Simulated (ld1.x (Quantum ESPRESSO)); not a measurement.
# Pseudopotential generation for Bi: TM, LDA (PW92)

Aim: build the potential from the settings below, then test how well it stands in for the atom: other configurations, scattering, ghost states and the plane-wave cutoff that it needs.

Program: ld1.x (Quantum ESPRESSO) 7.5. Reference atom: LDA (PW92), scalar-relativistic, spherical and spin-unpolarised. All values are calculated.

## 1. The design

The settings as typed:

* element: bismuth (Bi, Z = 83)
* type: norm-conserving Troullier–Martins (Kleinman–Bylander form)
* frozen core: [Xe] 4f14 5d10
* valence charge: 5
* reference configuration: 6s2 6p3
* partial waves: 6s (bound): rc 2.00 bohr; 6d channel at 0.15 Ry: rc 2.15 bohr; 6p (bound): rc 1.75 bohr
* local potential: the p channel
* core correction: a·sin(br)/r model core, default radius (core density twice the valence density)

The nodes and maxima of the atom's own shells, from an earlier all-electron run, set the scale for the radii.

All-electron outer shells of the reference configuration (LDA (PW92), scalar-relativistic, ld1.x):

| shell | level (eV) | outermost node (bohr) | outermost maximum (bohr) |
| --- | --- | --- | --- |
| 5p | -95.96 | 0.48 | 0.86 |
| 5d | -27.19 | 0.51 | 1.03 |
| 6s | -14.76 | 0.98 | 1.86 |
| 6p | -4.77 | 1.14 | 2.44 |

## 2. Generation

The input, Bi.in:

```
 &input
   title='Bi', zed=83., rel=1, dft='PW', iswitch=3,
   config='[Xe] 4f14 5d10 6s2 6p3 6d-2',
   nld=3, rlderiv=2.35, eminld=-3.0, emaxld=5.0, deld=0.02
 /
 &inputp
   pseudotype=2, tm=.true., lloc=1,
   nlcc=.true.,
   file_pseudopw='Bi.UPF', file_wfcaegen='ae.wfc', file_wfcncgen='nc.wfc', file_beta='beta', file_chi='chi'
 /
3
6S  1  0   2.00   0.00  2.00  2.00  0.0
6D  3  2  -2.00   0.15  2.15  2.15  0.0
6P  2  1   3.00   0.00  1.75  1.75  0.0
 &test
   configts(1)='6s2 6p3'
 /
```

Launch:

```sh
$ ld1.x < Bi.in > Bi.out
```

What the program wrote to Bi.out (without the banner and most projector matrices):

```text
     Program LD1 v.7.5
     --------------------------- All-electron run ----------------------------

     Bi
     scalar relativistic calculation

     atomic number is 83.00
     dft =PW   lsd =0 sic =0 latt =0  beta=0.20 tr2=1.0E-14
     Exchange-correlation= PW
                           (   1   4   0   0   0   0   0)
     mesh =1283 r(mesh) = 100.09897 a.u. xmin = -7.00 dx = 0.01250
     1 Ry =  13.60569312 eV, c = 137.03599908

     n l     nl                  e(Ry)          e(Ha)          e(eV)
     1 0     1S 1( 2.00)     -6660.3034     -3330.1517    -90618.0436
     2 0     2S 1( 2.00)     -1196.7629      -598.3814    -16282.7882
     2 1     2P 1( 6.00)     -1023.9119      -511.9559    -13931.0308
     3 0     3S 1( 2.00)      -288.8577      -144.4288     -3930.1086
     3 1     3P 1( 6.00)      -239.4942      -119.7471     -3258.4842
     4 0     4S 1( 2.00)       -66.2431       -33.1215      -901.2833
     4 1     4P 1( 6.00)       -50.0690       -25.0345      -681.2237
     3 2     3D 1(10.00)      -189.8965       -94.9483     -2583.6737
     5 0     5S 1( 2.00)       -11.6149        -5.8074      -158.0282
     5 1     5P 1( 6.00)        -7.0529        -3.5265       -95.9602
     4 2     4D 1(10.00)       -31.5967       -15.7984      -429.8955
     4 3     4F 1(14.00)       -11.2413        -5.6207      -152.9463
     5 2     5D 1(10.00)        -1.9983        -0.9992       -27.1885
     6 0     6S 1( 2.00)        -1.0847        -0.5424       -14.7583
     6 1     6P 1( 3.00)        -0.3505        -0.1752        -4.7686

     final scf error:  6.4E-15 reached in  34 iterations

     Etot =  -43038.617662 Ry,  -21519.308831 Ha, -585570.224342 eV

     Ekin =   48824.710456 Ry,   24412.355228 Ha,  664294.027279 eV
     Encl = -107620.549599 Ry,  -53810.274799 Ha,-1464252.171565 eV
     Eh   =   16523.503185 Ry,    8261.751592 Ha,  224813.713649 eV
     Exc  =    -766.281704 Ry,    -383.140852 Ha,  -10425.793704 eV

     normalization and overlap integrals

     s(1S/1S) =  1.000000  <r> =   0.0158  <r2> =    0.0003  r(max) =   0.0096
     s(2S/2S) =  1.000000  <r> =   0.0665  <r2> =    0.0052  r(max) =   0.0561
     s(2P/2P) =  1.000000  <r> =   0.0606  <r2> =    0.0045  r(max) =   0.0471
     s(3S/3S) =  1.000000  <r> =   0.1717  <r2> =    0.0337  r(max) =   0.1582
     s(3P/3P) =  1.000000  <r> =   0.1738  <r2> =    0.0350  r(max) =   0.1582
     s(4S/4S) =  1.000000  <r> =   0.3773  <r2> =    0.1606  r(max) =   0.3565
     s(4P/4P) =  1.000000  <r> =   0.4029  <r2> =    0.1844  r(max) =   0.3748
     s(3D/3D) =  1.000000  <r> =   0.1575  <r2> =    0.0290  r(max) =   0.1295
     s(5S/5S) =  1.000000  <r> =   0.8299  <r2> =    0.7716  r(max) =   0.7739
     s(5P/5P) =  1.000000  <r> =   0.9475  <r2> =    1.0123  r(max) =   0.8553
     s(4D/4D) =  1.000000  <r> =   0.4227  <r2> =    0.2062  r(max) =   0.3795
     s(4F/4F) =  1.000000  <r> =   0.4411  <r2> =    0.2322  r(max) =   0.3434
     s(5D/5D) =  1.000000  <r> =   1.2359  <r2> =    1.7705  r(max) =   1.0316
     s(6S/6S) =  1.000000  <r> =   2.1659  <r2> =    5.3143  r(max) =   1.8564
     s(6P/6P) =  1.000000  <r> =   3.0421  <r2> =   10.7283  r(max) =   2.4441

     ------------------------ End of All-electron run ------------------------

     --------------------- Generating NC pseudopotential ---------------------

      Generating local pot.: lloc=1, matching radius rcloc =   1.7500

      Computing core charge for nlcc:

       r > 1.77 : true rho core
       r < 1.77 : rho core = a sin(br)/r    a=   4.83  b=   1.52

      Integrated core pseudo-charge :   7.34

      Wfc   6S  rcut= 1.976  Using Troullier-Martins method

      Wfc   6D  rcut= 2.130  Using Troullier-Martins method

     ------------------- End of pseudopotential generation -------------------

     [... the all-electron block is printed once more ...]


     Computing logarithmic derivative in   2.33948
     Computing logarithmic derivative in   2.33948
     Computing the partial wave expansion
     R is outside the sphere for l=    0 j= 0.00
       no projector for channel:   1
     R is outside the sphere for l=    2 j= 0.00

     ---------------------- Testing the pseudopotential ----------------------

     Bi
     scalar relativistic calculation

     atomic number is 83.00   valence charge is  5.00
     dft =PW   lsd =0 sic =0 latt =0  beta=0.20 tr2=1.0E-14
     mesh =1283 r(mesh) = 100.09897 xmin = -7.00 dx = 0.01250

     n l     nl             e AE (Ry)        e PS (Ry)    De AE-PS (Ry)
     1 0     6S   1( 2.00)       -1.08471       -1.08472        0.00001
     2 1     6P   1( 3.00)       -0.35049       -0.35048       -0.00001

     eps = 2.9E-15  iter = 12

     Etot =  -43038.617662 Ry,  -21519.308831 Ha, -585570.224342 eV
     Etotps =   -18.568844 Ry,      -9.284422 Ha,    -252.641986 eV

     Ekin =       3.584368 Ry,       1.792184 Ha,      48.767814 eV
     Encl =     -18.294535 Ry,      -9.147268 Ha,    -248.909833 eV
     Ehrt =       8.414101 Ry,       4.207051 Ha,     114.479683 eV
     Ecxc =     -10.866119 Ry,      -5.433059 Ha,    -147.841077 eV
     (Ecc =      -7.367346 Ry,      -3.683673 Ha,    -100.237850 eV)
     Epseu=      -1.406659 Ry,      -0.703330 Ha,     -19.138572 eV

     ---------------------- End of pseudopotential test ----------------------
```

Run time: 2.1 s. Hardware: 1 thread of Neoverse-V1, shared host. This counts the later configuration tests of the new file too.

All-electron and pseudo partial waves u(r) = r·R(r), from the program's wave files:

```
r (bohr)    6p AE   6p PS
   0.108  -0.1159  0.0129
   0.215   0.0516  0.0472
   0.322   0.1828  0.0927
   0.430   0.0587  0.1369
   0.538  -0.1270  0.1685
   0.645  -0.2514  0.1835
   0.752  -0.2897  0.1856
   0.860  -0.2560  0.1816
   0.968  -0.1751  0.1791
   1.075  -0.0710  0.1841
   1.182   0.0407  0.2009
   1.290   0.1506  0.2334
   1.398   0.2515  0.2833
   1.505   0.3395  0.3469
   1.612   0.4146  0.4152
   1.720   0.4774  0.4774
   1.828   0.5278  0.5278
   1.935   0.5666  0.5666
   2.042   0.5957  0.5957
   2.150   0.6163  0.6163
   2.258   0.6294  0.6294
   2.365   0.6360  0.6360
   2.472   0.6373  0.6373
   2.580   0.6341  0.6341
   2.688   0.6271  0.6271
   2.795   0.6171  0.6171
```

## 3. Transferability test

The input, Bi.test.in:

```
 &input
   title='Bi', zed=83., rel=1, dft='PW', iswitch=2,
   config='[Xe] 4f14 5d10 6s2 6p3 6d-2'
 /
 &test
   file_pseudo='Bi.UPF', nconf=10,
   configts(1)='6s2 6p3',
   configts(2)='6s2 6p2',
   configts(3)='6s2 6p1',
   configts(4)='6s2 6p0',
   configts(5)='6s2 6p3.3',
   configts(6)='6s1 6p4',
   configts(7)='6s0 6p5',
   configts(8)='6s1 6p3',
   configts(9)='6s2 6p3', lsdts(9)=1,
   configts(10)='6s2 6p2', lsdts(10)=1
 /
```

Launch:

```sh
$ ld1.x < Bi.test.in > Bi.test.out
```

Bi.test.out, the pseudopotential blocks:

```text
     ---------------------- Testing the pseudopotential ----------------------

     Bi
     scalar relativistic calculation

     atomic number is 83.00   valence charge is  5.00
     dft =PW   lsd =0 sic =0 latt =0  beta=0.20 tr2=1.0E-14
     mesh =1283 r(mesh) = 100.09897 xmin = -7.00 dx = 0.01250

     n l     nl             e AE (Ry)        e PS (Ry)    De AE-PS (Ry)
     1 0     6S   1( 2.00)       -1.08471       -1.08472        0.00001
     2 1     6P   1( 3.00)       -0.35049       -0.35048       -0.00001

     eps = 2.9E-15  iter = 12

     Etot =  -43038.617659 Ry,  -21519.308829 Ha, -585570.224303 eV
     Etotps =   -18.568844 Ry,      -9.284422 Ha,    -252.641986 eV

     Ekin =       3.584368 Ry,       1.792184 Ha,      48.767814 eV
     Encl =     -18.294535 Ry,      -9.147268 Ha,    -248.909833 eV
     Ehrt =       8.414101 Ry,       4.207051 Ha,     114.479683 eV
     Ecxc =     -10.866119 Ry,      -5.433059 Ha,    -147.841077 eV
     (Ecc =      -7.367346 Ry,      -3.683673 Ha,    -100.237850 eV)
     Epseu=      -1.406659 Ry,      -0.703330 Ha,     -19.138572 eV

     ---------------------- End of pseudopotential test ----------------------

     ---------------------- Testing the pseudopotential ----------------------

     Bi
     [...]
     n l     nl             e AE (Ry)        e PS (Ry)    De AE-PS (Ry)
     1 0     6S   1( 2.00)       -1.65013       -1.65239        0.00226
     2 1     6P   1( 2.00)       -0.86086       -0.86207        0.00121

     eps = 1.4E-16  iter =  9

     Etot =  -43038.018809 Ry,  -21519.009405 Ha, -585562.076538 eV
     Etotps =   -17.969332 Ry,      -8.984666 Ha,    -244.485223 eV
     dEtot_ae =       0.598850 Ry
     dEtot_ps =       0.599511 Ry,   Delta E=      -0.000661 Ry

     [...]
     ---------------------- End of pseudopotential test ----------------------

     ---------------------- Testing the pseudopotential ----------------------

     Bi
     [...]
     n l     nl             e AE (Ry)        e PS (Ry)    De AE-PS (Ry)
     1 0     6S   1( 2.00)       -2.28721       -2.29707        0.00986  !
     2 1     6P   1( 1.00)       -1.43640       -1.44363        0.00723  !

     eps = 7.1E-16  iter =  7

     Etot =  -43036.875206 Ry,  -21518.437603 Ha, -585546.517025 eV
     Etotps =   -16.821584 Ry,      -8.410792 Ha,    -228.869308 eV
     dEtot_ae =       1.742453 Ry
     dEtot_ps =       1.747260 Ry,   Delta E=      -0.004807 Ry

     [...]
     ---------------------- End of pseudopotential test ----------------------

     ---------------------- Testing the pseudopotential ----------------------

     Bi
     [...]
     n l     nl             e AE (Ry)        e PS (Ry)    De AE-PS (Ry)
     1 0     6S   1( 2.00)       -2.97491       -3.00404        0.02913  !
     2 1     6P   1( 0.00)       -2.05624       -2.08243        0.02618  !

     eps = 1.0E-16  iter =  5

     Etot =  -43035.132585 Ry,  -21517.566292 Ha, -585522.807458 eV
     Etotps =   -15.063114 Ry,      -7.531557 Ha,    -204.944111 eV
     dEtot_ae =       3.485074 Ry
     dEtot_ps =       3.505729 Ry,   Delta E=      -0.020655 Ry

     [...]
     ---------------------- End of pseudopotential test ----------------------

     ---------------------- Testing the pseudopotential ----------------------

     Bi
     [...]
     n l     nl             e AE (Ry)        e PS (Ry)    De AE-PS (Ry)
     1 0     6S   1( 2.00)       -0.93454       -0.93440       -0.00013
     2 1     6P   1( 3.30)       -0.21480       -0.21479       -0.00001

     eps = 4.7E-15  iter = 14

     Etot =  -43038.702175 Ry,  -21519.351087 Ha, -585571.374200 eV
     Etotps =   -18.653388 Ry,      -9.326694 Ha,    -253.792273 eV
     dEtot_ae =      -0.084516 Ry
     dEtot_ps =      -0.084544 Ry,   Delta E=       0.000029 Ry

     [...]
     ---------------------- End of pseudopotential test ----------------------

     ---------------------- Testing the pseudopotential ----------------------

     Bi
     [...]
     n l     nl             e AE (Ry)        e PS (Ry)    De AE-PS (Ry)
     1 0     6S   1( 1.00)       -1.16093       -1.16288        0.00195
     2 1     6P   1( 4.00)       -0.39865       -0.39905        0.00040

     eps = 5.1E-15  iter = 12

     Etot =  -43037.869335 Ry,  -21518.934667 Ha, -585560.042837 eV
     Etotps =   -17.819519 Ry,      -8.909760 Ha,    -242.446914 eV
     dEtot_ae =       0.748324 Ry
     dEtot_ps =       0.749324 Ry,   Delta E=      -0.001000 Ry

     [...]
     ---------------------- End of pseudopotential test ----------------------

     ---------------------- Testing the pseudopotential ----------------------

     Bi
     [...]
     n l     nl             e AE (Ry)        e PS (Ry)    De AE-PS (Ry)
     1 0     6S   1( 0.00)       -1.23152       -1.23384        0.00233
     2 1     6P   1( 5.00)       -0.44326       -0.44363        0.00037

     eps = 7.0E-15  iter = 12

     Etot =  -43037.094026 Ry,  -21518.547013 Ha, -585549.494217 eV
     Etotps =   -17.042253 Ry,      -8.521127 Ha,    -231.871671 eV
     dEtot_ae =       1.523633 Ry
     dEtot_ps =       1.526590 Ry,   Delta E=      -0.002957 Ry

     [...]
     ---------------------- End of pseudopotential test ----------------------

     ---------------------- Testing the pseudopotential ----------------------

     Bi
     [...]
     n l     nl             e AE (Ry)        e PS (Ry)    De AE-PS (Ry)
     1 0     6S   1( 1.00)       -1.73025       -1.73437        0.00412
     2 1     6P   1( 3.00)       -0.91729       -0.91947        0.00218

     eps = 5.7E-16  iter =  9

     Etot =  -43037.217742 Ry,  -21518.608871 Ha, -585551.177471 eV
     Etotps =   -17.166537 Ry,      -8.583268 Ha,    -233.562632 eV
     dEtot_ae =       1.399916 Ry
     dEtot_ps =       1.402307 Ry,   Delta E=      -0.002390 Ry

     [...]
     ---------------------- End of pseudopotential test ----------------------

     ---------------------- Testing the pseudopotential ----------------------

     Bi
     [...]
     n l     nl             e AE (Ry)        e PS (Ry)    De AE-PS (Ry)
     1 0     6S   1( 1.00)       -1.11538       -1.11629        0.00091
     2 1     6P   1( 3.00)       -0.38699       -0.38714        0.00014
     1 0     6S   2( 1.00)       -1.01872       -1.01961        0.00089
     2 1     6P   2( 0.00)       -0.27831       -0.27918        0.00087

     eps = 1.9E-15  iter = 12

     Etot =  -43038.697543 Ry,  -21519.348771 Ha, -585571.311178 eV
     Etotps =   -18.648269 Ry,      -9.324135 Ha,    -253.722627 eV
     dEtot_ae =      -0.079884 Ry
     dEtot_ps =      -0.079426 Ry,   Delta E=      -0.000458 Ry

     [...]
     ---------------------- End of pseudopotential test ----------------------

     ---------------------- Testing the pseudopotential ----------------------

     Bi
     [...]
     n l     nl             e AE (Ry)        e PS (Ry)    De AE-PS (Ry)
     1 0     6S   1( 1.00)       -1.68035       -1.68337        0.00302
     2 1     6P   1( 2.00)       -0.89574       -0.89696        0.00122
     1 0     6S   2( 1.00)       -1.60410       -1.60737        0.00327
     2 1     6P   2( 0.00)       -0.80759       -0.81011        0.00252

     eps = 8.9E-16  iter =  9

     Etot =  -43038.062164 Ry,  -21519.031082 Ha, -585562.666413 eV
     Etotps =   -18.012111 Ry,      -9.006055 Ha,    -245.067251 eV
     dEtot_ae =       0.555495 Ry
     dEtot_ps =       0.556733 Ry,   Delta E=      -0.001238 Ry

     [...]
     ---------------------- End of pseudopotential test ----------------------
```

Energies count from the reference configuration 6s2 6p3; the error is all-electron less pseudo. Spin-polarised rows fill open shells by Hund's rule and count from the unpolarised reference.

```tsv
valence configuration	charge	ΔE all-electron (eV)	error AE − PS (meV)
6s2 6p2	+1	8.148	-9.0
6s2 6p1	+2	23.707	-65
6s2 6p0	+3	47.417	-281
6s2 6p3.3	-0.3	-1.150	+0.4
6s1 6p4	0	10.181	-14
6s0 6p5	0	20.730	-40
6s1 6p3	+1	19.047	-33
6s2 6p3 (spin-polarised)	0	-1.087	-6.2
6s2 6p2 (spin-polarised)	+1	7.558	-17
```

## 4. Scattering by logarithmic derivatives

Taken from the files of the generation run. The phase is arctan(r·u′/u) with u = r·R, unwrapped, with energies in Ry. A pole is an energy at which the radial function vanishes at the test radius. The pseudo phase is shifted by a multiple of π to meet the all-electron one at the reference energy. Levels narrower than the energy grid can be missing from the poles. The last column is the largest difference on the grid between −1 and +1 Ry.

| channel | radius (bohr) | reference (Ry) | poles AE | poles PS | window around the reference with phases within 0.05 rad (Ry) | largest difference near zero (rad) |
| --- | --- | --- | --- | --- | --- | --- |
| s | 2.34 | -1.08 | 0.92 | 0.92 | the whole range | 0.001 |
| p | 2.34 | -0.35 | 3.10 | 1.59 | below 0.6 | 0.066 |
| d | 2.34 | 0.15 | -1.76 | -2.59 | -1.4 to 1.3 | 0.015 |

Phases (rad) along the scan:

```
E (Ry)    p AE    p PS    s AE    s PS
 -3.00   1.269   1.260   1.163   1.162
 -2.52   1.228   1.219   1.047   1.046
 -2.04   1.169   1.159   0.798   0.797
 -1.56   1.075   1.065   0.130   0.129
 -1.08   0.906   0.897  -0.826  -0.826
 -0.60   0.542   0.539  -1.241  -1.241
 -0.12  -0.205  -0.210  -1.411  -1.411
  0.36  -0.887  -0.924  -1.502  -1.503
  0.84  -1.202  -1.268  -1.562  -1.563
  1.32  -1.354  -1.466  -1.607  -1.608
  1.80  -1.443  -1.681  -1.644  -1.646
  2.28  -1.502  -2.810  -1.679  -1.682
  2.76  -1.546  -4.339  -1.715  -1.718
  3.24  -1.581  -4.524  -1.755  -1.760
  3.72  -1.611  -4.599  -1.804  -1.812
  4.20  -1.639  -4.645  -1.869  -1.884
  4.68  -1.667  -4.678  -1.969  -1.998
```

## 5. Plane-wave convergence, by spherical Bessel functions

A separate test, outside the generator: the pseudo-atom's Hamiltonian at the reference potential is diagonalised in spherical Bessel functions j_l(qr) that vanish at 20 bohr, with q² up to the cutoff.

All-electron valence levels (Ry): 6s -1.0847, 6p -0.3505. The lowest levels of each channel (Ry) by cutoff; the last column sums, over occupied levels, occupation times the distance from the level at 400 Ry. A positive value at high cutoff is not a bound level.

```
cutoff (Ry)      s #1     s #2     d #1     p #1    f #1  Σ f·Δε (mRy)
          8   -2.3295  -1.0324   0.0393  -0.2942  0.1093         273.5
         12   -5.7431  -1.0693   0.0370  -0.3047  0.1093         168.3
         18   -9.1920  -1.0736   0.0320  -0.3072  0.1093         151.9
         25  -10.3885  -1.0808   0.0280  -0.3249  0.1093          84.5
         35  -10.8048  -1.0843   0.0222  -0.3457  0.1093          15.3
         40  -10.8384  -1.0843   0.0155  -0.3481  0.1093           7.9
         50  -10.8619  -1.0846  -0.0651  -0.3493  0.1093           3.8
         60  -10.8777  -1.0847  -0.6936  -0.3494  0.1093           3.4
         80  -10.8909  -1.0847  -2.3878  -0.3498  0.1093           1.9
        100  -10.8934  -1.0847  -2.8313  -0.3503  0.1093           0.6
        120  -10.8993  -1.0847  -2.8929  -0.3503  0.1093           0.5
        400  -10.9009  -1.0847  -2.9114  -0.3505  0.1093           0.0
```

The sum stays within 10 mRy from 40 Ry and within 1 mRy from 100 Ry. The sum leaves out empty levels, which can need more. Ghost test: ghost states, bound below the all-electron valence or empty levels of the same l: s at -148.3 eV, d at -39.6 eV.

## 6. What came out

```
                                                quantity                            value
               cutoffs for 10 and 1 mRy, occupied levels                 40 Ry and 100 Ry
                                            bound ghosts  s at -148.31 eV, d at -39.61 eV
         largest test error (AE − PS), unpolarised tests            -281 meV, for 6s2 6p0
largest phase difference near zero energy, channels read                        0.066 rad
```

In words: It has a bound ghost (s, d), a state that the atom doesn't have, and that rules the file out. The worst unpolarised test, 6s2 6p0, is off by 281 meV on 47.4 eV; by total energies transferability rates as poor. That test lies far up in energy; among those under 40 eV, nearer to bonding, the largest error is 65 meV. The potential is of middling hardness: the looser tolerance needs 40 Ry. The slowest occupied level is 6p: taken alone it needs 80 Ry to come within 1 mRy, against 35 Ry for 6s. Of the channels read, p scatters worst near zero energy, by up to 0.07 rad. In the p channel the atom's pole at 3.10 Ry sits lower, at 1.59 Ry, in the pseudo curve. All of this concerns the isolated atom, not yet a solid.
